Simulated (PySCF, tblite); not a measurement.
# C₄H₈F₃N: protonation, NMR shifts, part 3 of 3

tblite 0.8.0 and PySCF 2.14.0. Atoms count from 0. Earlier steps stand in the parts before.

## 18. Single point (C4H8F3N): r2SCAN-D3(BJ)/aug-cc-pVDZ

Geometry: PBE0-D3(BJ)/def2-SVP.

Job settings and geometry (Å):

```
{"job": {"kind": "sp", "xc": "r2SCAN", "basis": "aug-cc-pVDZ", "d3": "d3bj", "grid": 1}, "charge": 0, "multiplicity": 1}
C     -1.371846    -0.969875    -0.038255
N     -0.633511     0.186147     0.400650
C     -0.884842     1.382558    -0.360360
C      0.701983    -0.027750     0.856497
C      1.750489    -0.385285    -0.186998
F      1.445323    -1.509905    -0.844728
F      2.940987    -0.571810     0.394516
F      1.897880     0.579975    -1.102668
H     -1.192381    -1.813391     0.645912
H     -2.451087    -0.745922    -0.015997
H     -1.121585    -1.311474    -1.063821
H     -1.964224     1.606290    -0.345217
H     -0.360710     2.236272     0.095902
H     -0.570133     1.325020    -1.422880
H      0.720672    -0.843054     1.599029
H      1.076327     0.878322     1.362182
```

Standard output:

```text
final grid: 61520 points
cycle   1  E = -511.2126552166  dE =  9.273e-01  |g| = 8.322e-01  |ddm| = 8.682e+00
cycle   2  E = -511.0077220902  dE =  2.049e-01  |g| = 1.389e+00  |ddm| = 3.200e+00
cycle   3  E = -511.3366259284  dE = -3.289e-01  |g| = 1.000e-01  |ddm| = 1.934e+00
cycle   4  E = -511.3385941880  dE = -1.968e-03  |g| = 3.988e-02  |ddm| = 2.349e-01
cycle   5  E = -511.3389220397  dE = -3.279e-04  |g| = 9.253e-03  |ddm| = 7.452e-02
cycle   6  E = -511.3389346271  dE = -1.259e-05  |g| = 4.267e-03  |ddm| = 1.985e-02
cycle   7  E = -511.3389385492  dE = -3.922e-06  |g| = 5.046e-04  |ddm| = 6.827e-03
cycle   8  E = -511.3389385988  dE = -4.960e-08  |g| = 1.112e-04  |ddm| = 1.162e-03
cycle   9  E = -511.3389386013  dE = -2.454e-09  |g| = 4.394e-05  |ddm| = 3.817e-04
converged SCF energy = -511.3389386013
```

It took 50 s on 1 thread of Arm Neoverse N1, shared host; peak memory 0.69 GiB.

## 19. Single point (C₄H₉F₃N+): r2SCAN-D3(BJ)/aug-cc-pVDZ

Geometry: PBE0-D3(BJ)/def2-SVP.

Job settings and geometry (Å):

```
{"job": {"kind": "sp", "xc": "r2SCAN", "basis": "aug-cc-pVDZ", "d3": "d3bj", "grid": 1}, "charge": 1, "multiplicity": 1}
C     -1.694336    -0.829271     0.181833
N     -0.450270    -0.161753    -0.297677
C     -0.711807     1.248493    -0.715283
C      0.648151    -0.287488     0.700686
C      2.020793    -0.109976     0.060698
F      2.063950    -0.831974    -1.067968
F      2.943017    -0.536600     0.891918
F      2.267231     1.155886    -0.255743
H     -1.483898    -1.886930     0.382365
H     -2.030544    -0.330808     1.099822
H     -2.464745    -0.739928    -0.593484
H     -1.061905     1.809536     0.160339
H      0.210167     1.694257    -1.102987
H     -1.486482     1.244492    -1.491344
H      0.611920    -1.298493     1.127608
H      0.500426     0.448012     1.503207
H     -0.130293    -0.673389    -1.133192
```

Standard output:

```text
final grid: 63992 points
cycle   1  E = -511.5636774257  dE =  1.192e+00  |g| = 8.584e-01  |ddm| = 9.335e+00
cycle   2  E = -511.3225992693  dE =  2.411e-01  |g| = 1.496e+00  |ddm| = 3.475e+00
cycle   3  E = -511.6948047133  dE = -3.722e-01  |g| = 8.098e-02  |ddm| = 2.023e+00
cycle   4  E = -511.6959226231  dE = -1.118e-03  |g| = 4.060e-02  |ddm| = 2.323e-01
cycle   5  E = -511.6962827851  dE = -3.602e-04  |g| = 9.258e-03  |ddm| = 9.460e-02
cycle   6  E = -511.6962966316  dE = -1.385e-05  |g| = 4.165e-03  |ddm| = 1.725e-02
cycle   7  E = -511.6962996286  dE = -2.997e-06  |g| = 3.345e-04  |ddm| = 6.025e-03
cycle   8  E = -511.6962996462  dE = -1.765e-08  |g| = 1.376e-04  |ddm| = 1.142e-03
cycle   9  E = -511.6962996497  dE = -3.457e-09  |g| = 5.990e-05  |ddm| = 3.869e-04
converged SCF energy = -511.6962996497
```

Wall time 54 s (1 thread of Arm Neoverse N1, shared host); peak memory 0.72 GiB.

## 20. Single point (C4H8F3N): r2SCAN-D3(BJ)/aug-cc-pVDZ in water

Geometry: PBE0-D3(BJ)/def2-SVP.

Job settings and geometry (Å):

```
{"job": {"kind": "sp", "xc": "r2SCAN", "basis": "aug-cc-pVDZ", "d3": "d3bj", "grid": 1, "solvent": "water"}, "charge": 0, "multiplicity": 1}
C     -1.371846    -0.969875    -0.038255
N     -0.633511     0.186147     0.400650
C     -0.884842     1.382558    -0.360360
C      0.701983    -0.027750     0.856497
C      1.750489    -0.385285    -0.186998
F      1.445323    -1.509905    -0.844728
F      2.940987    -0.571810     0.394516
F      1.897880     0.579975    -1.102668
H     -1.192381    -1.813391     0.645912
H     -2.451087    -0.745922    -0.015997
H     -1.121585    -1.311474    -1.063821
H     -1.964224     1.606290    -0.345217
H     -0.360710     2.236272     0.095902
H     -0.570133     1.325020    -1.422880
H      0.720672    -0.843054     1.599029
H      1.076327     0.878322     1.362182
```

Standard output:

```text
final grid: 61520 points
cycle   1  E = -511.3440538175  dE = -4.605e-04  |g| = 1.607e-02  |ddm| = 3.354e-01
cycle   2  E = -511.3440098773  dE =  4.394e-05  |g| = 2.325e-02  |ddm| = 8.649e-02
cycle   3  E = -511.3441077210  dE = -9.784e-05  |g| = 2.451e-03  |ddm| = 3.250e-02
cycle   4  E = -511.3441087577  dE = -1.037e-06  |g| = 1.063e-03  |ddm| = 8.127e-03
cycle   5  E = -511.3441089804  dE = -2.227e-07  |g| = 2.623e-04  |ddm| = 2.442e-03
cycle   6  E = -511.3441089908  dE = -1.040e-08  |g| = 1.448e-04  |ddm| = 1.495e-03
cycle   7  E = -511.3441089952  dE = -4.366e-09  |g| = 2.403e-05  |ddm| = 3.206e-04
converged SCF energy = -511.3441089952
```

Run time: 28 s. Hardware: 1 thread of Arm Neoverse N1, shared host; peak memory 1.3 GiB.

## 21. Single point (C4H9F3N+): r2SCAN-D3(BJ)/aug-cc-pVDZ in water

Geometry: PBE0-D3(BJ)/def2-SVP.

Job settings and geometry (Å):

```
{"job": {"kind": "sp", "xc": "r2SCAN", "basis": "aug-cc-pVDZ", "d3": "d3bj", "grid": 1, "solvent": "water"}, "charge": 1, "multiplicity": 1}
C     -1.694336    -0.829271     0.181833
N     -0.450270    -0.161753    -0.297677
C     -0.711807     1.248493    -0.715283
C      0.648151    -0.287488     0.700686
C      2.020793    -0.109976     0.060698
F      2.063950    -0.831974    -1.067968
F      2.943017    -0.536600     0.891918
F      2.267231     1.155886    -0.255743
H     -1.483898    -1.886930     0.382365
H     -2.030544    -0.330808     1.099822
H     -2.464745    -0.739928    -0.593484
H     -1.061905     1.809536     0.160339
H      0.210167     1.694257    -1.102987
H     -1.486482     1.244492    -1.491344
H      0.611920    -1.298493     1.127608
H      0.500426     0.448012     1.503207
H     -0.130293    -0.673389    -1.133192
```

Standard output:

```text
final grid: 63992 points
cycle   1  E = -511.7960244529  dE = -2.186e-03  |g| = 5.006e-02  |ddm| = 6.248e-01
cycle   2  E = -511.7953770144  dE =  6.474e-04  |g| = 7.877e-02  |ddm| = 2.860e-01
cycle   3  E = -511.7965633972  dE = -1.186e-03  |g| = 6.431e-03  |ddm| = 1.169e-01
cycle   4  E = -511.7965704069  dE = -7.010e-06  |g| = 2.466e-03  |ddm| = 1.501e-02
cycle   5  E = -511.7965716090  dE = -1.202e-06  |g| = 5.782e-04  |ddm| = 5.519e-03
cycle   6  E = -511.7965716581  dE = -4.913e-08  |g| = 2.732e-04  |ddm| = 1.732e-03
cycle   7  E = -511.7965716713  dE = -1.320e-08  |g| = 4.092e-05  |ddm| = 5.023e-04
cycle   8  E = -511.7965716717  dE = -3.654e-10  |g| = 1.053e-05  |ddm| = 1.528e-04
converged SCF energy = -511.7965716717
```

Wall time 33 s (1 thread of Arm Neoverse N1, shared host); peak memory 1.3 GiB.

## 22. Protonation: r2SCAN-D3(BJ)/aug-cc-pVDZ

This step combines the energies above: geometries from PBE0-D3(BJ)/def2-SVP, zero-point and thermal terms from PBE0-D3(BJ)/def2-SVP.

Job settings and geometry (Å):

```
{"job": {"kind": "pa", "geom": {"xc": "PBE0", "basis": "def2-SVP", "d3": "d3bj", "grid": 1}, "hess": 1, "level": {"xc": "r2SCAN", "basis": "aug-cc-pVDZ", "d3": "d3bj", "grid": 1, "solvents": ["water"]}}, "charge": 0, "multiplicity": 1}
C     -1.371846    -0.969875    -0.038255
N     -0.633511     0.186147     0.400650
C     -0.884842     1.382558    -0.360360
C      0.701983    -0.027750     0.856497
C      1.750489    -0.385285    -0.186998
F      1.445323    -1.509905    -0.844728
F      2.940987    -0.571810     0.394516
F      1.897880     0.579975    -1.102668
H     -1.192381    -1.813391     0.645912
H     -2.451087    -0.745922    -0.015997
H     -1.121585    -1.311474    -1.063821
H     -1.964224     1.606290    -0.345217
H     -0.360710     2.236272     0.095902
H     -0.570133     1.325020    -1.422880
H      0.720672    -0.843054     1.599029
H      1.076327     0.878322     1.362182
```

Output (the driver's rows laid out field by field):

```text
protonation site by site, r2SCAN-D3(BJ)/aug-cc-pVDZ // PBE0-D3(BJ)/def2-SVP

row 1
  formula                 C4H9F3N
  charge                  1
  multiplicity            1
  smiles                  C[NH+](C)CC(F)(F)F
  kept                    yes
  pieces                  1
  point_group             C1
  atom                    1
  element                 N
  electronic              938.25
  enthalpy                903.83
  free_energy             871.25
  solution                water 1120.94
  share_gas               1.0
  share_solution          water 1.0
```

It took 2.8 min on 1 thread of Arm Neoverse N1, shared host; peak memory 1.3 GiB.

Energy given off on adding a proton (kJ/mol, gas phase, 298 K for the thermal columns):

| site | product | electronic | enthalpy | free energy |
| --- | --- | --- | --- | --- |
| N1 | C[NH+](C)CC(F)(F)F | 938.2 | 903.8 | 871.2 |

Free energies in a continuum (kJ/mol, same sign; the bare proton is left unsolvated, so these are no solution acidities or basicities): water: N1 1120.9.

## 23. Outcome

This closing draws on all 3 parts.

| quantity | value |
| --- | --- |
| strongest single infrared mode (GFN2-xTB) | 1051 cm⁻¹, 295 km/mol |
| zero-point energy (GFN2-xTB) | 76.4 kcal/mol |
| point group | Cs |
| rotational constants (main isotopes) | 3.32, 1.47, 1.32 GHz |
| proton affinity (−ΔH), N1 (wB97X-D3(BJ)/def2-TZVP) | 913.4 kJ/mol |
| 13C shifts against TMS (PBE0/pcSseg-1, means over atoms taken as alike) | 131.6, 59.5, 43.0 ppm |
| 1H shifts against TMS (PBE0/pcSseg-1, means over atoms taken as alike) | 2.90, 2.47 ppm |
| 15N shifts against NH3 (PBE0/pcSseg-1) | 20.5 ppm |
| 19F shifts against CFCl3 (PBE0/pcSseg-1, means over atoms taken as alike) | -80.9 ppm |
| proton affinity (−ΔH), N1 (r2SCAN-D3(BJ)/aug-cc-pVDZ) | 903.8 kJ/mol |

What this shows: No mode is imaginary among the 42: a minimum at this level. The strongest single mode, at 1051 cm⁻¹, moves mainly C4. Unscaled tight-binding wavenumbers are off by several per cent, some by more. Its intensities can rank the bands wrongly. Over 7 steps the energy fell by 0.057 eV; of the close pairs, C3–C4 changed most, 1.540 to 1.522 Å (PBE0/def2-SVP). The proton affinity (−ΔH) at N1 is 913.4 kJ/mol at wB97X-D3(BJ)/def2-TZVP; zero-point and thermal terms move it by -34.4 kJ/mol from the electronic value. At PBE0/pcSseg-1: The largest span, 160 ppm, is at F5, F6, F7, where the paramagnetic term is -216 ppm.
